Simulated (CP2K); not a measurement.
# PBE/DZVP-MOLOPT-SR-GTH (core potential) run of TiNH2Cl3 (SMILES [NH2][Ti]([Cl])([Cl])[Cl])

Aim: the energy change on altering one bond length of TiNH2Cl3 at PBE/DZVP-MOLOPT-SR-GTH (core potential), from 2 runs. 

Program for the calculation: CP2K 2026.2.

1 further run of the same task is left out (set aside as unsound or not needed).

## 1. The molecule

The species is TiNH2Cl3 (7 atoms), meant as a singlet with charge 0. SMILES: `[NH2][Ti]([Cl])([Cl])[Cl]`. The shape is that of a PBE0-D4/def2-TZVP optimisation.

Bond lengths: N1–Ti2 1.838 Å, Ti2–Cl3 2.181 Å, Ti2–Cl4 2.192 Å, Ti2–Cl5 2.181 Å, N1–H6 1.012 Å, N1–H7 1.012 Å. Angles: N1–Ti2–Cl3 107.1°, N1–Ti2–Cl4 109.3°, N1–Ti2–Cl5 107.2°, Cl3–Ti2–Cl4 109.6°, Cl3–Ti2–Cl5 114.1°, Cl4–Ti2–Cl5 109.4°, Ti2–N1–H6 124.2°, Ti2–N1–H7 124.2°, H6–N1–H7 111.5°.

## 2. A single-point energy at PBE/DZVP-MOLOPT-SR-GTH (core potential)

File molecule.xyz:

```xyz
7

N     -0.676400     0.479600     0.813100
Ti     0.416000    -0.273300    -0.459100
Cl     1.922500    -1.442100     0.599700
Cl    -0.771400    -1.594700    -1.742800
Cl     1.232300     1.358700    -1.654500
H     -1.200200     1.334700     0.679200
H     -0.861700     0.068900     1.718900
```

File job.inp:

```
&GLOBAL
 PROJECT job
 RUN_TYPE ENERGY
 PRINT_LEVEL MEDIUM
&END GLOBAL

&FORCE_EVAL
 METHOD QS
 &DFT
  BASIS_SET_FILE_NAME BASIS_MOLOPT
  POTENTIAL_FILE_NAME GTH_POTENTIALS
  &QS
   METHOD GPW
   EPS_DEFAULT 1.0E-10
  &END QS
  ! plane-wave cutoff in Ry
  &MGRID
   CUTOFF 400
   REL_CUTOFF 50
   NGRIDS 4
  &END MGRID
  ! cluster boundary conditions
  &POISSON
   PERIODIC NONE
   POISSON_SOLVER MULTIPOLE
  &END POISSON
  &SCF
   SCF_GUESS ATOMIC
   EPS_SCF 1.0E-06
   MAX_SCF 30
   &OT
    MINIMIZER DIIS
    PRECONDITIONER FULL_ALL
   &END OT
   &OUTER_SCF
    EPS_SCF 1.0E-06
    MAX_SCF 5
   &END OUTER_SCF
  &END SCF
  ! functional
  &XC
   &XC_FUNCTIONAL PBE
   &END XC_FUNCTIONAL
  &END XC
  &PRINT
   &MOMENTS
    PERIODIC F
    REFERENCE COM
    MAX_MOMENT 1
   &END MOMENTS
   &MO_CUBES
    NLUMO 1
    NHOMO -1
    WRITE_CUBE F
   &END MO_CUBES
   &HIRSHFELD OFF
   &END HIRSHFELD
  &END PRINT
 &END DFT
 ! atoms, cell and kinds
 &SUBSYS
  &CELL
   ABC 10.1 10 10.5
   PERIODIC NONE
  &END CELL
  &TOPOLOGY
   COORD_FILE_NAME molecule.xyz
   COORD_FILE_FORMAT XYZ
   &CENTER_COORDINATES
   &END CENTER_COORDINATES
  &END TOPOLOGY
  &KIND N
   BASIS_SET DZVP-MOLOPT-SR-GTH-q5
   POTENTIAL GTH-PBE-q5
  &END KIND
  &KIND Ti
   BASIS_SET DZVP-MOLOPT-SR-GTH-q12
   POTENTIAL GTH-PBE-q12
  &END KIND
  &KIND Cl
   BASIS_SET DZVP-MOLOPT-SR-GTH-q7
   POTENTIAL GTH-PBE-q7
  &END KIND
  &KIND H
   BASIS_SET DZVP-MOLOPT-SR-GTH-q1
   POTENTIAL GTH-PBE-q1
  &END KIND
 &END SUBSYS
&END FORCE_EVAL
```

On the command line:

```
$ OMP_NUM_THREADS=1 cp2k.psmp job.inp > job.out
```

The program printed:

```text
CP2K| version string:                                       CP2K version 2026.2
[...]
 GLOBAL| Method name                                                        CP2K
[...]
 GLOBAL| Run type                                                         ENERGY
[...]
 DFT| Spin restricted Kohn-Sham (RKS) calculation                            RKS
 DFT| Multiplicity                                                             1
[...]
 DFT| Charge                                                                   0
[...]
 FUNCTIONAL| PBE:
 QS| Method:                                                                 GPW
[...]
 QS| Density cutoff [a.u.]:                                                200.0
[...]
 QS| Relative density cutoff [a.u.]:                                        25.0
[...]
                             - Atoms:                                          7
[...]
                             - Spherical basis functions:                     88
[...]
 Number of electrons:                                                         40
[...]
     1 OT DIIS     0.15E+00    1.0     0.15265632      -112.0829465696 -1.12E+02
[...]
     1 OT DIIS     0.15E+00    2.1     0.00000096      -114.4830887956 -7.99E-11
  *** SCF run converged in     1 steps ***
[...]
  Overlap energy of the core charge distribution:               0.00000019141765
  Self energy of the core charge distribution:               -235.71194913757788
  Core Hamiltonian energy:                                     58.69013827598594
  Hartree energy:                                              81.83721197147153
  Exchange-correlation energy:                                -19.29849009685925
  Total energy:                                              -114.48308879556198
[...]
                     Mulliken Population Analysis
 #  Atom  Element  Kind  Atomic population                           Net charge
       1     N        1          5.330928                             -0.330928
       2     Ti       2         11.314448                              0.685552
       3     Cl       3          7.196577                             -0.196577
       4     Cl       3          7.208314                             -0.208314
       5     Cl       3          7.196345                             -0.196345
       6     H        4          0.876596                              0.123404
       7     H        4          0.876793                              0.123207
 # Total charge                             40.000000                  0.000000
[...]
  Dipole moment [Debye]
    X= -0.1474836E+01 Y=  0.1294974E+01 Z=  0.2076182E+01  Total=      2.8570318
[...]
 HOMO - LUMO gap [eV] :    3.057995
 ENERGY| Total FORCE_EVAL ( QS ) energy [hartree]           -114.483088795561983
[...]
```

It took 34 s on 1 thread of Arm Neoverse V2, shared host; peak memory 0.82 GiB.

## 3. The distorted shape

File mol.inp:

```
&FORCE_EVAL
 METHOD QUICKSTEP
 &DFT
  BASIS_SET_FILE_NAME BASIS_MOLOPT
  POTENTIAL_FILE_NAME GTH_POTENTIALS
  &QS
   METHOD GPW
   EPS_DEFAULT 1.0E-10
  &END
  &MGRID
   CUTOFF 400
   REL_CUTOFF 50
   NGRIDS 4
  &END
  &POISSON
   PERIODIC NONE
   POISSON_SOLVER MULTIPOLE
  &END
  &SCF
   SCF_GUESS ATOMIC
   EPS_SCF 1.0E-06
   MAX_SCF 30
   &OT
    MINIMIZER DIIS
    PRECONDITIONER FULL_ALL
   &END
   &OUTER_SCF
    EPS_SCF 1.0E-06
    MAX_SCF 5
   &END
  &END
  &XC
   &XC_FUNCTIONAL PBE
   &END
  &END
  &PRINT
   &MOMENTS
    PERIODIC F
    REFERENCE COM
    MAX_MOMENT 1
   &END
   &MO_CUBES
    NLUMO 5
    NHOMO -1
    WRITE_CUBE F
   &END
   &HIRSHFELD OFF
   &END
  &END
 &END
 &SUBSYS
  &CELL
   ABC 10.1 10.2 10.6
   PERIODIC NONE
  &END
  &COORD
   N     -0.798855     0.234781     0.992424
   Ti     0.293545    -0.518119    -0.279776
   Cl     1.800045    -1.686919     0.779024
   Cl    -0.893855    -1.839519    -1.563476
   Cl     1.232300     1.358700    -1.654500
   H     -1.322655     1.089881     0.858524
   H     -0.984155    -0.175919     1.898224
  &END
  &TOPOLOGY
   &CENTER_COORDINATES
   &END
  &END
  &KIND N
   BASIS_SET DZVP-MOLOPT-SR-GTH-q5
   POTENTIAL GTH-PBE-q5
  &END
  &KIND Ti
   BASIS_SET DZVP-MOLOPT-SR-GTH-q12
   POTENTIAL GTH-PBE-q12
  &END
  &KIND Cl
   BASIS_SET DZVP-MOLOPT-SR-GTH-q7
   POTENTIAL GTH-PBE-q7
  &END
  &KIND H
   BASIS_SET DZVP-MOLOPT-SR-GTH-q1
   POTENTIAL GTH-PBE-q1
  &END
 &END
&END

&GLOBAL
 PROJECT_NAME mol
 RUN_TYPE ENERGY
 PRINT_LEVEL MEDIUM
&END
```

On the command line:

```
$ OMP_NUM_THREADS=1 cp2k.psmp -i mol.inp > mol.out 2>&1
```

The program printed:

```text
CP2K| version string:                                       CP2K version 2026.2
[...]
 GLOBAL| Method name                                                        CP2K
[...]
 GLOBAL| Run type                                                         ENERGY
[...]
 DFT| Spin restricted Kohn-Sham (RKS) calculation                            RKS
 DFT| Multiplicity                                                             1
[...]
 DFT| Charge                                                                   0
[...]
 FUNCTIONAL| PBE:
 QS| Method:                                                                 GPW
[...]
 QS| Density cutoff [a.u.]:                                                200.0
[...]
 QS| Relative density cutoff [a.u.]:                                        25.0
[...]
                             - Atoms:                                          7
[...]
                             - Spherical basis functions:                     88
[...]
 Number of electrons:                                                         40
[...]
     1 OT DIIS     0.15E+00    1.0     0.14833370      -112.1343046224 -1.12E+02
[...]
     3 OT DIIS     0.15E+00    1.0     0.00000075      -114.4660501305 -1.70E-10
  *** SCF run converged in     3 steps ***
[...]
  Overlap energy of the core charge distribution:               0.00000019141428
  Self energy of the core charge distribution:               -235.71194913757788
  Core Hamiltonian energy:                                     58.48201839360957
  Hartree energy:                                              81.99782078413949
  Exchange-correlation energy:                                -19.23394036211658
  Total energy:                                              -114.46605013053113
[...]
                     Mulliken Population Analysis
 #  Atom  Element  Kind  Atomic population                           Net charge
       1     N        1          5.329559                             -0.329559
       2     Ti       2         11.255500                              0.744500
       3     Cl       3          7.178321                             -0.178321
       4     Cl       3          7.190949                             -0.190949
       5     Cl       3          7.301472                             -0.301472
       6     H        4          0.870689                              0.129311
       7     H        4          0.873510                              0.126490
 # Total charge                             40.000000                 -0.000000
[...]
  Dipole moment [Debye]
    X= -0.2128655E+01 Y= -0.4752502E-01 Z=  0.3022649E+01  Total=      3.6972746
[...]
 HOMO - LUMO gap [eV] :    2.688474
 ENERGY| Total FORCE_EVAL ( QS ) energy [hartree]           -114.466050130531130
[...]
```

Run time: 36 s. Hardware: 1 thread of Arm Neoverse V2, shared host; peak memory 0.82 GiB.

## 4. Results

Level: PBE/DZVP-MOLOPT-SR-GTH (core potential).

| quantity | value |
| --- | --- |
| first shape: total energy | -114.48309 Eh |
| first shape: dipole moment | 2.86 D |
| first shape: HOMO energy | -7.03 eV |
| first shape: LUMO energy | -3.98 eV |
| first shape: HOMO–LUMO gap | 3.06 eV |
| distorted shape: total energy | -114.46605 Eh |
| distorted shape: dipole moment | 3.70 D |
| distorted shape: HOMO energy | -7.14 eV |
| distorted shape: LUMO energy | -4.45 eV |
| distorted shape: HOMO–LUMO gap | 2.69 eV |
| energy change with the Ti2–Cl5 bond stretched from 2.181 to 2.509 Å | 0.464 eV |

What this shows: With the Ti2–Cl5 bond stretched from 2.181 to 2.509 Å the energy rises by 0.46 eV (10.7 kcal/mol). The first shape isn't relaxed at this level, so the change isn't measured from a minimum.
